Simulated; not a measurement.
# TiMo: a trial structure relaxed, part 2 of 2

Where does this trial cell of TiMo go when cell and atoms are let free?

DFT PBE, scalar-relativistic, plane waves, PAW.

## Step 4: Another rough relaxation

The end of the coarse run is made exact in the group found at a tolerance of 0.06 Å and reduced to its primitive cell.

input.yaml

```yaml
crystal:
  lattice:
    - [3.6729363909, 0.0, 0.0]
    - [0.0, 3.6729363909, 0.0]
    - [0.0, 0.0, 2.6015821745]
  atoms:
    - { symbol: Ti, position: [0.0, 0.0, 0.0] }
    - { symbol: Mo, position: [0.5, 0.5, 0.0] }
basis:
  ecutwfc: 420
kpoints:
  mp_grid: { grid: [6, 6, 6] }
hamiltonian:
  xc: pbe
scf:
  occupations: { method: gaussian, width: 0.1 }
  lower_state_search: "off"
output:
  forces: true
  stress: true
  eigenvalues: true
relax:
  adjacent_minimum: "off"
  f_tol: 0.04
  max_steps: 70
  cell: { stress_tol: 0.4 }
```

On the command line:

```bash
$ dft run input.yaml --threads 1 --pin off --max-ram 2560MiB --backend cpu --events-out ev --progress --plain --runs-dir out
```

What it wrote:

```text
Warning: RAYON_NUM_THREADS=1 ignored (pool sized by the plan → 1); use --threads N
Engine: dft, x86_64-unknown-linux-gnu
Pseudopotentials: kind: paw
Pseudopotential: Ti, paw, valence charge 12, recommended cutoff 420 eV (normal), Ti.paw
Pseudopotential: Mo, paw, valence charge 14, recommended cutoff 420 eV (normal), Mo.paw
Functional definition: PBE
  parameter kappa = 0.804
  parameter beta = 0.06672455060314922
  exchange = pbe_x(kappa = kappa, mu = beta*pi^2/3)
  correlation = pbe_c(beta = beta)
Crystal: 2 atoms, lattice volume = 35.097 Å³
Basis set: ecut = 420 eV, 697 PW (Γ), exchange–correlation on 50×50×36 points (8 copies of the dense FFT grid, shifted against one another)
Bands: 17, of which v1, the nominal top of the filled ones, is band 13 counted from 1 (12 counted from 0)
Symmetry: 16 space group operations
Space group: P4/mmm (ITA 123), of the structure as read, at distance tolerance 3.3e-5 Å
k-points: 40 of 216
Non-local potential: Ti, projectors of the file, l = 0: 3, l = 1: 2, l = 2: 3, l = 3: 1
Non-local potential: Mo, projectors of the file, l = 0: 3, l = 1: 2, l = 2: 2, l = 3: 1
PAW form: soft (Blöchl's): semilocal exchange-correlation on the pseudo side does not see the compensation charge
PAW one-centre angular grid: Ti, 590 points (default); XC on 64 Gauss nodes
PAW one-centre angular grid: Mo, 590 points (default); XC on 64 Gauss nodes
Initial density: superposition of atomic densities (neutral atoms: chi_scale 0, normalization atom), corrected by the library's trained network
Initial wavefunctions: pseudopotential atomic-orbital guess
Functional: x = pbe(κ = 0.804, μ = 0.2195149727645171), c = pbe(β = 0.06672455060314922)
SCF iter   1: F=—  HF=-7453.990345 eV  |F-HF|=—  |Δ(HF+E_count)|=         —  Δρ=7.27e-3  dr2=1.95e-2  ethr=1.77e-3  ⟨swp⟩=4.5  Hψ=2827  notcnv=0
preconditioner: auto → Kerker (q_TF=auto, 2.595 Å⁻¹)  [metal: Δε(μ)=0.027 eV  Ē_g=3.686 eV  σ=0.100 eV  W_gap=0.15  n_scr=10 (ndim 8)  ℏωp=19.8 eV  f_vac=0.000  D(μ)=2.92/eV (n_scr^D=38)]
SCF iter   2: F=—  HF=-7453.989280 eV  |F-HF|=—  |Δ(HF+E_count)|=   1.06e-3  Δρ=3.40e-3  dr2=2.95e-3  ethr=7.49e-5  ⟨swp⟩=1.0  Hψ=1000  notcnv=0
SCF iter   3: F=—  HF=-7453.989156 eV  |F-HF|=—  |Δ(HF+E_count)|=   1.23e-4  Δρ=8.64e-4  dr2=1.36e-4  ethr=1.13e-5  ⟨swp⟩=1.4  Hψ=709  notcnv=0
SCF iter   4: F=—  HF=-7453.989160 eV  |F-HF|=—  |Δ(HF+E_count)|=   3.65e-6  Δρ=1.20e-4  dr2=4.55e-6  ethr=5.22e-7  ⟨swp⟩=1.3  Hψ=717  notcnv=0
SCF iter   5: F=—  HF=-7453.989182 eV  |F-HF|=—  |Δ(HF+E_count)|=   2.21e-5  Δρ=3.72e-5  dr2=2.79e-7  ethr=1.75e-8  ⟨swp⟩=2.0  Hψ=846  notcnv=0
SCF iter   6: F=-7453.989182 eV  HF=-7453.989182 eV  |F-HF|=1.82e-9  |Δ(HF+E_count)|=   3.56e-8  Δρ=7.08e-6  dr2=1.37e-8  ethr=3.85e-10  ⟨swp⟩=5.3  Hψ=2673  notcnv=0
SCF 1 converged in 6 iterations: F = -7453.989182 eV  dr2 = 1.37e-8
relax step   1: F+E_penalty+E_count = -7453.98918226 eV  Δ(F+E_penalty+E_count) = +0.000e0 eV  max|allowed force component| = 1.341e-28 eV/Å  Δτ_max = 0.0000 Å  P = +1.280 GPa  Ω = 35.097 Å³  (6 SCF iters, dr2 threshold 1.00e-7 eV, accepted)
Crystal: 2 atoms, lattice volume = 35.589 Å³
Basis set: ecut = 420 eV, 713 PW (Γ), exchange–correlation on 50×50×36 points (8 copies of the dense FFT grid, shifted against one another)
Initial density: handed on by an earlier stage of this run
Initial wavefunctions: those handed on with the density
iter 1 solved again at ethr=5.83e-5 eV; its pass at ethr=3.10e-3 eV (dr2=1.52e-2 eV) is discarded
SCF iter   1: F=—  HF=-7453.991711 eV  |F-HF|=—  |Δ(HF+E_count)|=         —  Δρ=4.40e-3  dr2=1.50e-2  ethr=5.83e-5  ⟨swp⟩=1.0  Hψ=3807  notcnv=0
preconditioner: auto → Kerker (q_TF=auto, 2.589 Å⁻¹)  [metal: Δε(μ)=0.030 eV  Ē_g=3.636 eV  σ=0.100 eV  W_gap=0.16  n_scr=10 (ndim 8)  ℏωp=19.7 eV  f_vac=0.000  D(μ)=2.92/eV (n_scr^D=38)]
SCF iter   2: F=—  HF=-7453.990791 eV  |F-HF|=—  |Δ(HF+E_count)|=   9.20e-4  Δρ=1.78e-3  dr2=2.63e-3  ethr=5.75e-5  ⟨swp⟩=1.0  Hψ=680  notcnv=0
SCF iter   3: F=—  HF=-7453.990591 eV  |F-HF|=—  |Δ(HF+E_count)|=   2.00e-4  Δρ=3.12e-4  dr2=3.81e-5  ethr=1.01e-5  ⟨swp⟩=1.4  Hψ=698  notcnv=0
SCF iter   4: F=—  HF=-7453.990630 eV  |F-HF|=—  |Δ(HF+E_count)|=   3.88e-5  Δρ=5.48e-5  dr2=6.22e-7  ethr=1.47e-7  ⟨swp⟩=1.8  Hψ=739  notcnv=0
iter 5 did not close the SCF: its close was put off for the readings that it lacked (scf_convergence_deferred on its scf_iter line)
SCF iter   5: F=-7453.990630 eV  HF=-7453.990630 eV  |F-HF|=6.30e-9  |Δ(HF+E_count)|=   1.68e-7  Δρ=1.10e-5  dr2=2.50e-8  ethr=2.39e-9  ⟨swp⟩=2.5  Hψ=1060  notcnv=0
SCF iter   6: F=-7453.990630 eV  HF=-7453.990630 eV  |F-HF|=2.78e-10  |Δ(HF+E_count)|=   8.50e-9  Δρ=1.89e-6  dr2=7.52e-10  ethr=9.60e-11  ⟨swp⟩=2.2  Hψ=2166  notcnv=0
SCF 2 converged in 6 iterations: F = -7453.990630 eV  dr2 = 7.52e-10
relax step   2: F+E_penalty+E_count = -7453.99062994 eV  Δ(F+E_penalty+E_count) = -1.448e-3 eV  max|allowed force component| = 7.790e-30 eV/Å  Δτ_max = 0.0000 Å  P = -0.647 GPa  Ω = 35.589 Å³  energy of the carried Pulay correction = -9.613e-5 eV  (6 SCF iters, dr2 threshold 2.00e-7 eV, accepted)
Crystal: 2 atoms, lattice volume = 35.429 Å³
iter 1 solved again at ethr=4.72e-6 eV; its pass at ethr=3.10e-3 eV (dr2=1.23e-3 eV) is discarded
SCF iter   1: F=—  HF=-7453.991065 eV  |F-HF|=—  |Δ(HF+E_count)|=         —  Δρ=1.23e-3  dr2=1.20e-3  ethr=4.72e-6  ⟨swp⟩=1.1  Hψ=3501  notcnv=0
preconditioner: auto → Kerker (q_TF=auto, 2.591 Å⁻¹)  [metal: Δε(μ)=0.025 eV  Ē_g=3.642 eV  σ=0.100 eV  W_gap=0.14  n_scr=10 (ndim 8)  ℏωp=19.7 eV  f_vac=0.000  D(μ)=2.93/eV (n_scr^D=38)]
SCF iter   2: F=—  HF=-7453.990997 eV  |F-HF|=—  |Δ(HF+E_count)|=   6.84e-5  Δρ=5.24e-4  dr2=2.30e-4  ethr=4.61e-6  ⟨swp⟩=1.0  Hψ=680  notcnv=0
SCF iter   3: F=—  HF=-7453.990980 eV  |F-HF|=—  |Δ(HF+E_count)|=   1.68e-5  Δρ=9.04e-5  dr2=3.73e-6  ethr=8.85e-7  ⟨swp⟩=1.4  Hψ=702  notcnv=0
SCF iter   4: F=—  HF=-7453.991011 eV  |F-HF|=—  |Δ(HF+E_count)|=   3.11e-5  Δρ=1.77e-5  dr2=6.83e-8  ethr=1.44e-8  ⟨swp⟩=2.0  Hψ=811  notcnv=0
iter 5 did not close the SCF: its close was put off for the readings that it lacked (scf_convergence_deferred on its scf_iter line)
SCF iter   5: F=-7453.991011 eV  HF=-7453.991011 eV  |F-HF|=2.07e-10  |Δ(HF+E_count)|=   1.16e-8  Δρ=4.02e-6  dr2=3.66e-9  ethr=2.63e-10  ⟨swp⟩=2.6  Hψ=1104  notcnv=0
SCF iter   6: F=-7453.991011 eV  HF=-7453.991011 eV  |F-HF|=2.46e-11  |Δ(HF+E_count)|=  9.21e-10  Δρ=6.66e-7  dr2=8.94e-11  ethr=1.41e-11  ⟨swp⟩=1.3  Hψ=1885  notcnv=0
SCF 3 converged in 6 iterations: F = -7453.991011 eV  dr2 = 8.94e-11
relax step   3: F+E_penalty+E_count = -7453.99101122 eV  Δ(F+E_penalty+E_count) = -3.813e-4 eV  max|allowed force component| = 2.524e-29 eV/Å  Δτ_max = 0.0000 Å  P = -0.047 GPa  Ω = 35.429 Å³  energy of the carried Pulay correction = -6.511e-5 eV  (6 SCF iters, dr2 threshold 2.00e-7 eV, accepted)
Initial wavefunctions: pseudopotential atomic-orbital guess (no wavefunctions were taken with the density)
iter 1 solved again at ethr=1.99e-8 eV; its pass at ethr=3.10e-3 eV (dr2=5.18e-6 eV) is discarded
SCF iter   1: F=—  HF=-7453.991023 eV  |F-HF|=—  |Δ(HF+E_count)|=         —  Δρ=1.24e-4  dr2=1.27e-7  ethr=1.99e-8  ⟨swp⟩=3.1  Hψ=4950  notcnv=0
preconditioner: auto → Kerker (q_TF=auto, 2.591 Å⁻¹)  [metal: Δε(μ)=0.032 eV  Ē_g=3.644 eV  σ=0.100 eV  W_gap=0.18  n_scr=10 (ndim 8)  ℏωp=19.7 eV  f_vac=0.000  D(μ)=2.93/eV (n_scr^D=38)]
SCF iter   2: F=—  HF=-7453.991068 eV  |F-HF|=—  |Δ(HF+E_count)|=   4.47e-5  Δρ=6.32e-5  dr2=3.29e-8  ethr=4.90e-10  ⟨swp⟩=2.2  Hψ=904  notcnv=0
iter 3 did not close the SCF: its close was put off for the readings that it lacked (scf_convergence_deferred on its scf_iter line)
SCF iter   3: F=-7453.991072 eV  HF=-7453.991072 eV  |F-HF|=2.80e-9  |Δ(HF+E_count)|=   4.04e-6  Δρ=2.27e-6  dr2=7.88e-10  ethr=1.26e-10  ⟨swp⟩=1.0  Hψ=680  notcnv=0
iter 4 did not close the SCF: its close was put off for the readings that it lacked (scf_convergence_deferred on its scf_iter line)
SCF iter   4: F=-7453.991072 eV  HF=-7453.991072 eV  |F-HF|=5.28e-11  |Δ(HF+E_count)|=   3.39e-9  Δρ=4.43e-7  dr2=7.39e-11  ethr=3.03e-12  ⟨swp⟩=1.0  Hψ=681  notcnv=0
iter 5 did not close the SCF: its close was put off for the readings that it lacked (scf_convergence_deferred on its scf_iter line)
SCF iter   5: F=-7453.991072 eV  HF=-7453.991072 eV  |F-HF|=2.73e-12  |Δ(HF+E_count)|=  1.82e-12  Δρ=9.28e-8  dr2=2.91e-12  ethr=1.00e-12  ⟨swp⟩=1.0  Hψ=680  notcnv=0
SCF iter   6: F=-7453.991072 eV  HF=-7453.991072 eV  |F-HF|=9.09e-13  |Δ(HF+E_count)|=    0.00e0  Δρ=1.77e-8  dr2=1.48e-13  ethr=1.00e-12  ⟨swp⟩=1.0  Hψ=1521  notcnv=0
SCF 4 converged in 6 iterations: F = -7453.991072 eV  dr2 = 1.48e-13
relax step   4: F+E_penalty+E_count = -7453.99107178 eV  Δ(F+E_penalty+E_count) = -6.056e-5 eV  max|allowed force component| = 2.633e-29 eV/Å  Δτ_max = 0.0000 Å  P = -0.049 GPa  Ω = 35.429 Å³  stress off target by 8.92e-2 GPa  SCF on the basis re-selected at this cell (its energy is not comparable with the rows above)  (6 SCF iters)
basis re-selected at this cell: Δ(F+E_penalty+E_count) = -6.056e-5 eV, ΔP = -0.002 GPa vs the last step (what re-selecting the basis moved, of the pressure what is left beyond the Pulay correction that the steps carried, after the strain that the cell walked since its last selection, with what the two solves' SCF thresholds leave and, on support functions, any second-order correction that the steps lacked; it is no measure of the basis error at this ecutwfc). This SCF's stress stands 8.92e-2 GPa from its target on what of the cell is left free (relax.cell.stress_tol is 4.00e-1 GPa) and its largest allowed force component is 2.63e-29 eV/Å (relax.f_tol is 4.00e-2 eV/Å): within both
SCF converged after 6 iterations
Free energy (F): -7453.991072 eV
Harris-Foulkes:  -7453.991072 eV  (|F-HF|=9.09e-13)
Internal energy: -7453.976398 eV  (E = F + TS)
E sigma→0 (E₀):  -7453.983735 eV
Entropy (-TS):   -0.014673 eV (-7.337 meV/atom)
Fermi energy:    15.321048 eV
--- Per-component energies (eV) ---
  E_band       = -258.659627
  E_kinetic    = 715.338921
  E_local      = -1811.623343  (includes V_loc(G=0)·N_el)
  E_nonlocal   = 154.827882
  E_hartree    = 675.057601
  E_xc         = -280.094720
  E_vxc        = -349.813306  (∫ρ·V_xc dr)
  E_paw        = -4250.593808  (= ΣΔE_a)
  E_vpaw       = -317.505172  (= ΣTr[D̂ρ^β])
  E_aug_tail   = 0.000182  (compensation charges beyond the density's cutoff)
  E_ewald      = -2656.889113
  E_smearing   = -0.014673  (= −TS)
  E_closure    = 0.000000  (closes the sum)
  Σ components = -7453.991072   (vs F -7453.991072, Δ=0.00e0)
--- Forces (eV/Å), atoms counted from 1 ---
  atom   1  Ti    -0.00000000     0.00000000     0.00000000
  atom   2  Mo     0.00000000     0.00000000     0.00000000
  max |Σ_I F_I| component: 4.83e-29 eV/Å
--- Stress (GPa, compression-positive) ---
       -0.089220       0.000000       0.000000
        0.000000      -0.089220       0.000000
        0.000000       0.000000       0.030414
  P = ⅓ Tr σ = -0.0493 GPa (-0.493 kbar)
--- Band table (eV; the first three rows and the last of 40) ---
  k-point 0: bands = ["-45.2171", "-41.1676", "-19.4178", "-19.4178", "-18.6416", "-17.3208", "-17.3208", "-16.9899", "9.3775", "11.3735", "12.2370", "12.7291", "14.7835", "17.3094", "17.3094", "19.3309", "19.3309"]
  k-point 1: bands = ["-45.1731", "-41.1354", "-19.3774", "-19.3774", "-18.9931", "-17.2973", "-17.2973", "-17.2134", "10.1137", "11.6979", "12.9156", "13.1514", "15.5602", "15.5602", "15.8190", "18.6331", "18.6331"]
  k-point 2: bands = ["-45.0839", "-41.0703", "-19.6591", "-19.2955", "-19.2955", "-17.6454", "-17.2500", "-17.2500", "11.7063", "12.4569", "13.3175", "13.5832", "13.5832", "14.8825", "17.5036", "17.5036", "18.7257"]
  k-point 39: bands = ["-45.0288", "-41.0411", "-19.9522", "-19.3576", "-19.3576", "-17.8602", "-17.1811", "-17.1811", "11.3102", "11.3102", "13.9125", "14.6684", "17.0103", "17.5160", "17.5160", "17.7654", "20.4440"]
--- Relaxed structure (3 steps of the walk, 3 accepted, 1 SCFs on fresh bases) ---
  F+E_penalty+E_count = -7453.99107178 eV   max|allowed force component| = 2.633e-29 eV/Å   (the final SCF, on the basis selected at the relaxed cell)
  cell:  # Å, volume = 35.4288 Å³
    - [3.6783229939527833, 0.0, 0.0]
    - [0.0, 3.6783229939527833, 0.0]
    - [0.0, 0.0, 2.6185234956713215]
  atoms:
    - { symbol: Ti, position: [-5.243570101455841e-35, 5.243570101455244e-35, 0.0] }
    - { symbol: Mo, position: [0.5, 0.5, 0.0] }
```

Run time: 11 s. Hardware: 1 thread of Intel Xeon at 2.70GHz, shared host; peak memory 0.36 GiB.

Relaxation path:

| step | E - E(step 1) (eV/cell) | largest force component (eV/Å) | pressure (GPa) | volume (Å³) |
| --- | --- | --- | --- | --- |
| 1 | 0.0000 | 0.0000 | 1.28 | 35.10 |
| 2 | -0.0014 | 0.0000 | -0.65 | 35.59 |
| 3 | -0.0018 | 0.0000 | -0.05 | 35.43 |
| 4 | -0.0019 | 0.0000 | -0.05 | 35.43 |

Step 1 is the start. Step 4 repeats the geometry before it on a plane-wave basis chosen anew for that cell, so its energy need not be comparable with the rows above.

|  | before | after | change |
| --- | --- | --- | --- |
| a (Å) | 3.673 | 3.678 | +0.1 % |
| b (Å) | 3.673 | 3.678 | +0.1 % |
| c (Å) | 2.602 | 2.619 | +0.7 % |
| volume (Å³/atom) | 17.55 | 17.71 | +0.9 % |
| shortest distance (Å) | 2.597 | 2.601 | +0.1 % |
| space group (0.01 Å) | P4/mmm | P4/mmm | same |

Forces and stress were held to the start's 16 operations: a distortion of lower symmetry was not tested.

## Step 5: Spin check on a coarse mesh

input.yaml

```yaml
crystal:
  lattice:
    - [3.678322994, 0.0, 0.0]
    - [0.0, 3.678322994, 0.0]
    - [0.0, 0.0, 2.6185234957]
  atoms:
    - { symbol: Ti, position: [0.0, 0.0, 0.0], spin: 1.0 }
    - { symbol: Mo, position: [0.5, 0.5, 0.0], spin: 1.0 }
basis:
  ecutwfc: 420
kpoints:
  mp_grid: { grid: [6, 6, 6] }
hamiltonian:
  xc: pbe
scf:
  occupations: { method: gaussian, width: 0.1 }
  lower_state_search: "off"
output:
  forces: true
  stress: true
  eigenvalues: true
  populations: true
magnetization:
  spin_polarized: true
```

On the command line:

```bash
$ dft run input.yaml --threads 1 --pin off --max-ram 2560MiB --backend cpu --events-out ev --progress --plain --runs-dir out
```

What it wrote (excerpt; [...] marks lines left out):

```text
[...]
SCF converged after 17 iterations
Magnetization: 0.1338 μB (13.0669 up, 12.9331 down)
Absolute magnetization: 0.1692 μB (∫|ρ↑−ρ↓|, with the PAW one-centre terms)
Spin contamination: 0.0173 ħ² per cell (⟨S²⟩ above its minimum at these occupations)
Per-site moments (μB) at R_I (Å): [(0.11546647188821499, 1.0728989421363695), (-0.016324067857027325, 1.0728989421363695)]
Free energy (F): -7453.991719 eV
[...]
  P = ⅓ Tr σ = -0.0438 GPa (-0.438 kbar)
--- Band table (eV; the first three rows and the last of 80) ---
  k-point 0 ↑: bands = ["-45.2131", "-41.2134", "-19.4142", "-19.4142", "-18.6395", "-17.3535", "-17.3535", "-17.0547", "9.3587", "11.3671", "12.2237", "12.7217", "14.6525", "17.3042", "17.3042", "19.3192", "19.3192", "19.3778"]
[...]
--- Löwdin populations: 2 sites ---
  site symbol       q [e]    m [muB]
     0     Ti     11.6281     0.1526
     1     Mo     14.2210    -0.0229
  spilling = 0.005803 (of n_electrons = 26.000000)
```

Wall time 8.3 s (1 thread of Intel Xeon at 2.70GHz, shared host); peak memory 0.35 GiB.

Per atom:

```
atom  moment in the atom's sphere (μB)  Löwdin electrons
 Ti1                              0.12             11.63
 Mo2                             -0.02             14.22
```

The Löwdin counts miss 0.15 of the 26 electrons, which the atomic orbitals do not span, so they are no charges.

The same cell is solved with trial moments on Mo and Ti. The largest site moment that stays is 0.12 μB and the cell's total 0.13 μB. The workflow keeps spin only above 0.25 μB on a site, so the next run goes without spin.

## Step 6: Relaxation on the finer mesh

The end of the coarse run is made exact in the group found at a tolerance of 0.06 Å and reduced to its primitive cell.

input.yaml

```yaml
crystal:
  lattice:
    - [3.678322994, 0.0, 0.0]
    - [0.0, 3.678322994, 0.0]
    - [0.0, 0.0, 2.6185234957]
  atoms:
    - { symbol: Ti, position: [0.0, 0.0, 0.0] }
    - { symbol: Mo, position: [0.5, 0.5, 0.0] }
basis:
  ecutwfc: 420
kpoints:
  mp_grid: { grid: [16, 16, 20] }
hamiltonian:
  xc: pbe
scf:
  occupations: { method: gaussian, width: 0.1 }
output:
  forces: true
  stress: true
  eigenvalues: true
relax:
  adjacent_minimum: "off"
  f_tol: 0.01
  max_steps: 80
  cell: { stress_tol: 0.05 }
```

On the command line:

```bash
$ dft run input.yaml --threads 1 --pin off --max-ram 2560MiB --backend cpu --events-out ev --progress --plain --runs-dir out
```

What it wrote (excerpt; [...] marks lines left out):

```text
Warning: RAYON_NUM_THREADS=1 ignored (pool sized by the plan → 1); use --threads N
[...]
[... 4 set-up lines as earlier in the session ...]
[...]
Crystal: 2 atoms, lattice volume = 35.429 Å³
[...]
--- Relaxed structure (3 steps of the walk, 3 accepted, 1 SCFs on fresh bases) ---
  F+E_penalty+E_count = -7453.99713284 eV   max|allowed force component| = 5.522e-29 eV/Å   (the final SCF, on the basis selected at the relaxed cell)
  cell:  # Å, volume = 35.2184 Å³
    - [3.6660682157390623, -5.392352692453259e-35, 0.0]
    - [-5.392352692453259e-35, 3.6660682157390623, 0.0]
    - [0.0, 0.0, 2.620402107793177]
  atoms:
    - { symbol: Ti, position: [0.0, 0.0, 0.0] }
    - { symbol: Mo, position: [0.5000000000000001, 0.5000000000000001, 0.0] }
```

Run time: 96 s. Hardware: 1 thread of Intel Xeon at 2.70GHz, shared host; peak memory 0.59 GiB.

The steps of the relaxation:

```
step  energy from step 1 (eV/cell)  largest force component (eV/Å)  pressure (GPa)  volume (Å³)
   1                        0.0000                          0.0000           -0.78        35.43
   2                       -0.0008                          0.0000            0.36        35.13
   3                       -0.0009                          0.0000            0.00        35.22
   4                       -0.0008                          0.0000            0.01        35.22
```

Step 1 is the start. Step 4 repeats the geometry before it on a plane-wave basis chosen anew for that cell, so its energy need not be comparable with the rows above.

|  | before | after | change |
| --- | --- | --- | --- |
| a (Å) | 3.678 | 3.666 | -0.3 % |
| b (Å) | 3.678 | 3.666 | -0.3 % |
| c (Å) | 2.619 | 2.620 | +0.1 % |
| volume (Å³/atom) | 17.71 | 17.61 | -0.6 % |
| shortest distance (Å) | 2.601 | 2.592 | -0.3 % |
| space group (0.01 Å) | P4/mmm | P4/mmm | same |

The run keeps the 16 symmetry operations of the start, so it could not have lowered the symmetry.

## Step 7: Variant: xc revpbe, ecutwfc left out

input.yaml

```yaml
crystal:
  lattice:
    - [3.6660682157, 0.0, 0.0]
    - [0.0, 3.6660682157, 0.0]
    - [0.0, 0.0, 2.6204021078]
  atoms:
    - { symbol: Ti, position: [0.0, 0.0, 0.0] }
    - { symbol: Mo, position: [0.5, 0.5, 0.0] }
kpoints:
  mp_grid: { grid: [16, 16, 20] }
hamiltonian:
  xc: revpbe
scf:
  occupations: { method: gaussian, width: 0.1 }
output:
  forces: true
  eigenvalues: true
  stress: true
```

On the command line:

```bash
$ dft run input.yaml --threads 1 --pin off --max-ram 2560MiB --backend cpu --events-out ev --progress --plain --runs-dir out
```

What it wrote (excerpt; [...] marks lines left out):

```text
Warning: RAYON_NUM_THREADS=1 ignored (pool sized by the plan → 1); use --threads N
[...]
[... 3 set-up lines as earlier in the session ...]
Functional definition: revPBE
[...]
Crystal: 2 atoms, lattice volume = 35.218 Å³
[...]
  atom   2  Mo     0.00000000     0.00000000     0.00000000
[...]
--- Stress (GPa, compression-positive) ---
        2.173945       0.000000       0.000000
        0.000000       2.173945       0.000000
        0.000000       0.000000       2.192743
  P = ⅓ Tr σ = 2.1802 GPa (21.802 kbar)
--- Band table (eV; the first three rows and the last of 495) ---
  k-point 0: bands = ["-45.0090", "-41.0890", "-19.2323", "-19.2323", "-18.4382", "-17.1881", "-17.1881", "-16.8598", "9.5455", "11.5123", "12.4181", "12.8831", "14.9915", "17.4834", "17.4834", "19.5386", "19.5386"]
[...]
```

It took 27 s on 1 thread of Intel Xeon at 2.70GHz, shared host; peak memory 0.55 GiB.

| run | ending | energy change | pressure (GPa) | gap (eV) | force (eV/Å) | cycles | time |
| --- | --- | --- | --- | --- | --- | --- | --- |
| step 6 | converged | - | 0.0 | 0.00 | 0.00 | - | 96 s |
| variant | converged | not comparable | 2.2 | 0.00 | 0.00 | 6 | 27 s |

A change of functional puts the total energy on another scale; the pressure goes from 0.0 to 2.2 GPa. At this fixed cell a higher pressure means that this functional prefers a larger volume than the reference.

## Step 8: Outcome

The summary covers parts 1 to 2. Changes of volume or cell count from the first structure of part 1.

```
                              quantity                                                                      value
symmetry at the end (tolerance 0.05 Å)                                               space group P4/mmm (No. 123)
                     conventional cell  a = 3.666 Å, b = 3.666 Å, c = 2.620 Å, α = 90.00°, β = 90.00°, γ = 90.00°
                                volume                                                              17.61 Å³/atom
              energy over the elements                                                              +0.85 eV/atom
                       gap on the mesh                                                               none (metal)
```

The space group P4/mmm (No. 123) is kept, and the volume per atom grows by 8.7 % from the first guess. With a positive formation energy it can't be a ground state. No finished test with a distortion of lower symmetry is shown, so the end may be a saddle point. Other magnetic orders were not searched.
